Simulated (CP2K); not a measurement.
**SiAsH5O (SMILES [SiH3]O[AsH2]) at GFN2-xTB**

Aim: the vertical ionisation energy of SiAsH5O at GFN2-xTB, from 2 runs. 

Program for the calculation: CP2K 2026.2.

4 further runs of the same task are left out: 2 that didn't finish, 2 set aside as unsound or not needed.

**1. The system as given**

The species is SiAsH5O (8 atoms), meant as a singlet with charge 0. SMILES: `[SiH3]O[AsH2]`. The shape comes from GFN2-xTB, which is rough for such elements, and wasn't checked as a minimum. This is one conformer, not always the lowest.

Bond lengths: Si1–O2 1.624 Å, O2–As3 1.796 Å, Si1–H4 1.468 Å, Si1–H5 1.469 Å, Si1–H6 1.458 Å, As3–H7 1.511 Å, As3–H8 1.506 Å. Angles: Si1–O2–As3 133.9°, O2–Si1–H4 110.6°, O2–Si1–H5 110.6°, O2–Si1–H6 100.1°, O2–As3–H7 95.1°, O2–As3–H8 92.4°, H4–Si1–H5 108.8°, H4–Si1–H6 113.4°, H5–Si1–H6 113.1°, H7–As3–H8 88.9°.

**2. Energy and forces at GFN2-xTB**

Contents of calc.inp:

```
&GLOBAL
 PROJECT_NAME calc
 RUN_TYPE ENERGY_FORCE
 PRINT_LEVEL MEDIUM
&END GLOBAL

&FORCE_EVAL
 METHOD QS
 &DFT
  CHARGE 0
  MULTIPLICITY 1
  # Quickstep
  &QS
   METHOD XTB
   EPS_DEFAULT 1.0E-10
   &XTB
    GFN_TYPE TBLITE
    &TBLITE
     METHOD GFN2
    &END TBLITE
    CHECK_ATOMIC_CHARGES F
   &END XTB
  &END QS
  # cluster boundary conditions
  &POISSON
   PERIODIC NONE
   POISSON_SOLVER ANALYTIC
  &END POISSON
  # SCF settings
  &SCF
   SCF_GUESS ATOMIC
   EPS_SCF 1.0E-06
   MAX_SCF 150
   ADDED_MOS 4
   &DIAGONALIZATION
    ALGORITHM STANDARD
   &END DIAGONALIZATION
   &MIXING
    METHOD DIRECT_P_MIXING
    ALPHA 0.4
   &END MIXING
   &SMEAR ON
    METHOD FERMI_DIRAC
    ELECTRONIC_TEMPERATURE [K] 300
   &END SMEAR
  &END SCF
  &PRINT
   &MOMENTS
    PERIODIC F
    REFERENCE COM
    MAX_MOMENT 1
   &END MOMENTS
   &MO ON
    ENERGIES T
    OCCUPATION_NUMBERS T
    NDIGITS 6
    &EACH
     QS_SCF 0
    &END EACH
    ADD_LAST NUMERIC
   &END MO
   &HIRSHFELD OFF
   &END HIRSHFELD
  &END PRINT
 &END DFT
 &SUBSYS
  # box in angstrom
  &CELL
   ABC [angstrom] 11.5 12.2 11
   PERIODIC NONE
  &END CELL
  &COORD
   UNIT bohr
   Si    -1.1793970     2.0887899    -0.7647155
   O     -0.5491166    -0.5216967     0.7214029
   As     1.2693101    -3.2850999    -0.0412527
   H     -2.4651855     1.5585138    -3.1650267
   H      1.1531676     3.4979586    -1.2918546
   H     -2.7938089     3.3277888     1.0938869
   H      3.7420357    -2.2331461     0.9227911
   H      0.8229757    -4.4331085     2.5247686
  &END COORD
  &TOPOLOGY
   &CENTER_COORDINATES
   &END CENTER_COORDINATES
  &END TOPOLOGY
 &END SUBSYS
 &PRINT
  &FORCES ON
  &END FORCES
 &END PRINT
&END FORCE_EVAL
```

Launch:

```bash
$ OMP_NUM_THREADS=1 cp2k.psmp -i calc.inp > calc.out 2>&1
```

Output:

```text
CP2K| version string:                                       CP2K version 2026.2
[...]
 GLOBAL| Method name                                                        CP2K
[...]
 GLOBAL| Run type                                                   ENERGY_FORCE
[...]
                             - Atoms:                                          8
[...]
                             - Spherical basis functions:                     27
[...]
 Number of electrons:                                                         20
[...]
  *** SCF run converged in    17 steps ***
[...]
  Fermi energy:                                                -0.23858141174083
[...]
 TB_DIPOLE| Moment [Debye]          0.48225988      -0.32462419      -1.09930000
 TB_DIPOLE| Derivative [a.u.]       0.00000000       0.00000000       0.00000000
[...]
 ENERGY| Total FORCE_EVAL ( QS ) energy [hartree]            -10.769537598403430
 FORCES| Atomic forces [hartree/bohr]
 FORCES|   Atom     x               y               z               |f|
 FORCES|      1 -6.96969070E-05  4.06514022E-05 -2.76530381E-05   8.52929414E-05
 FORCES|      2 -1.65091051E-05 -5.84115472E-05  1.14202499E-04   1.29331629E-04
 FORCES|      3  3.44816458E-05 -5.02740131E-05  1.09804385E-05   6.19437674E-05
 FORCES|      4  4.32410014E-05  3.68255669E-05  3.08123558E-06   5.68805818E-05
 FORCES|      5  1.06504003E-05  2.17141332E-06  3.39693354E-05   3.56659755E-05
 FORCES|      6  1.38835060E-05 -3.34113785E-05 -5.74841179E-05   6.79227191E-05
 FORCES|      7 -4.37402047E-05 -3.46855448E-05 -6.11455608E-05   8.27953630E-05
 FORCES|      8  2.76896633E-05  9.71341013E-05 -1.59507917E-05   1.02255459E-04
 FORCES| Sum     5.63547960E-17  6.93889390E-17  2.69288715E-17
 FORCES| Total atomic force                                       9.33587276E-17
[...]
```

It took 0.42 s on 1 thread of Arm Neoverse N1, shared host; peak memory 0.14 GiB.

**3. The doublet cation, same level**

Contents of molecule.inp:

```
&GLOBAL
  PROJECT molecule
  RUN_TYPE ENERGY_FORCE
  PRINT_LEVEL MEDIUM
&END GLOBAL

&FORCE_EVAL
  METHOD QUICKSTEP
  &DFT
    CHARGE 1
    MULTIPLICITY 2
    SPIN_POLARIZED T
    &QS
      METHOD XTB
      EPS_DEFAULT 1.0E-10
      &XTB
        GFN_TYPE TBLITE
        &TBLITE
          METHOD GFN2
        &END TBLITE
        CHECK_ATOMIC_CHARGES F
      &END XTB
    &END QS
    &POISSON
      PERIODIC NONE
      POISSON_SOLVER ANALYTIC
    &END POISSON
    # SCF settings
    &SCF
      SCF_GUESS ATOMIC
      EPS_SCF 1.0E-06
      MAX_SCF 150
      ADDED_MOS 2
      &DIAGONALIZATION
        ALGORITHM STANDARD
      &END DIAGONALIZATION
      &MIXING
        METHOD DIRECT_P_MIXING
        ALPHA 0.4
      &END MIXING
      &SMEAR ON
        METHOD FERMI_DIRAC
        ELECTRONIC_TEMPERATURE [K] 300
      &END SMEAR
    &END SCF
    &PRINT
      &MOMENTS
        PERIODIC F
        REFERENCE COM
        MAX_MOMENT 1
      &END MOMENTS
      &MO ON
        ENERGIES T
        OCCUPATION_NUMBERS T
        NDIGITS 6
        &EACH
          QS_SCF 0
        &END EACH
        ADD_LAST NUMERIC
      &END MO
      &HIRSHFELD OFF
      &END HIRSHFELD
    &END PRINT
  &END DFT
  # atoms, cell and kinds
  &SUBSYS
    &CELL
      ABC 11.5 12.2 11
      PERIODIC NONE
    &END CELL
    &COORD
      UNIT bohr
      Si    -1.1793970     2.0887899    -0.7647155
      O     -0.5491166    -0.5216967     0.7214029
      As     1.2693101    -3.2850999    -0.0412527
      H     -2.4651855     1.5585138    -3.1650267
      H      1.1531676     3.4979586    -1.2918546
      H     -2.7938089     3.3277888     1.0938869
      H      3.7420357    -2.2331461     0.9227911
      H      0.8229757    -4.4331085     2.5247686
    &END COORD
    &TOPOLOGY
      &CENTER_COORDINATES
      &END CENTER_COORDINATES
    &END TOPOLOGY
  &END SUBSYS
  &PRINT
    &FORCES ON
    &END FORCES
  &END PRINT
&END FORCE_EVAL
```

Launch:

```bash
$ OMP_NUM_THREADS=1 cp2k.psmp -i molecule.inp -o molecule.out
```

Output:

```text
CP2K| version string:                                       CP2K version 2026.2
[...]
 GLOBAL| Method name                                                        CP2K
[...]
 GLOBAL| Run type                                                   ENERGY_FORCE
[...]
                             - Atoms:                                          8
[...]
                             - Spherical basis functions:                     27
[...]
 Number of electrons:                                                         10
[...]
  *** SCF run converged in    25 steps ***
[...]
  Fermi energy:                                                -0.60752074504624
[...]
 TB_DIPOLE| Moment [Debye]         -0.84732180       3.42793888      -1.16147026
 TB_DIPOLE| Derivative [a.u.]       0.00000000       0.00000000       0.00000000
[...]
 ENERGY| Total FORCE_EVAL ( QS ) energy [hartree]            -10.264787494614753
 FORCES| Atomic forces [hartree/bohr]
 FORCES|   Atom     x               y               z               |f|
 FORCES|      1  7.53635756E-03  1.11991578E-02  9.90711583E-03   1.67442159E-02
 FORCES|      2  1.79196837E-04 -4.19406294E-03 -1.45844498E-02   1.51765757E-02
 FORCES|      3  4.51462119E-03  6.40803840E-04  1.91064406E-02   1.96430269E-02
 FORCES|      4 -5.49968749E-03 -4.41160553E-03 -4.97143905E-03   8.62693643E-03
 FORCES|      5  2.54165487E-03 -4.40460140E-04 -2.09650820E-03   3.32405795E-03
 FORCES|      6 -5.46350042E-03 -1.93565436E-05  3.40125215E-03   6.43573832E-03
 FORCES|      7  1.24022941E-03  1.54894746E-03 -7.30731865E-03   7.57194249E-03
 FORCES|      8 -5.04887195E-03 -4.32342398E-03 -3.45509292E-03   7.49137971E-03
 FORCES| Sum     2.34187669E-17  1.38777878E-17  4.64038530E-17
 FORCES| Total atomic force                                       5.37991562E-17
[...]
```

It took 0.5 s on 1 thread of Arm Neoverse N1, shared host; peak memory 0.14 GiB.

**4. What came out**

Level: GFN2-xTB.

| quantity | value |
| --- | --- |
| singlet SiAsH5O: total energy | -10.76954 Eh |
| singlet SiAsH5O: dipole moment (from atomic charges alone) | 1.24 D |
| singlet SiAsH5O: HOMO energy | -10.99 eV |
| singlet SiAsH5O: LUMO energy | -5.60 eV |
| singlet SiAsH5O: HOMO–LUMO gap | 5.40 eV |
| singlet SiAsH5O: largest force on an atom | 0.007 eV/Å |
| doublet cation: total energy | -10.26479 Eh |
| doublet cation: HOMO energy (highest over α and β) | -16.60 eV |
| doublet cation: LUMO energy (lowest over α and β) | -16.47 eV |
| doublet cation: largest force on an atom | 1.010 eV/Å |
| vertical ionisation energy (to the doublet cation) | 13.735 eV |

What this shows: The vertical ionisation energy comes to 13.73 eV (1325 kJ/mol). No empirical shift is applied, and without it xTB methods put this difference several eV too high. The dipole (singlet SiAsH5O) comes from point charges on the atoms alone, without atomic dipoles, so it is partial.
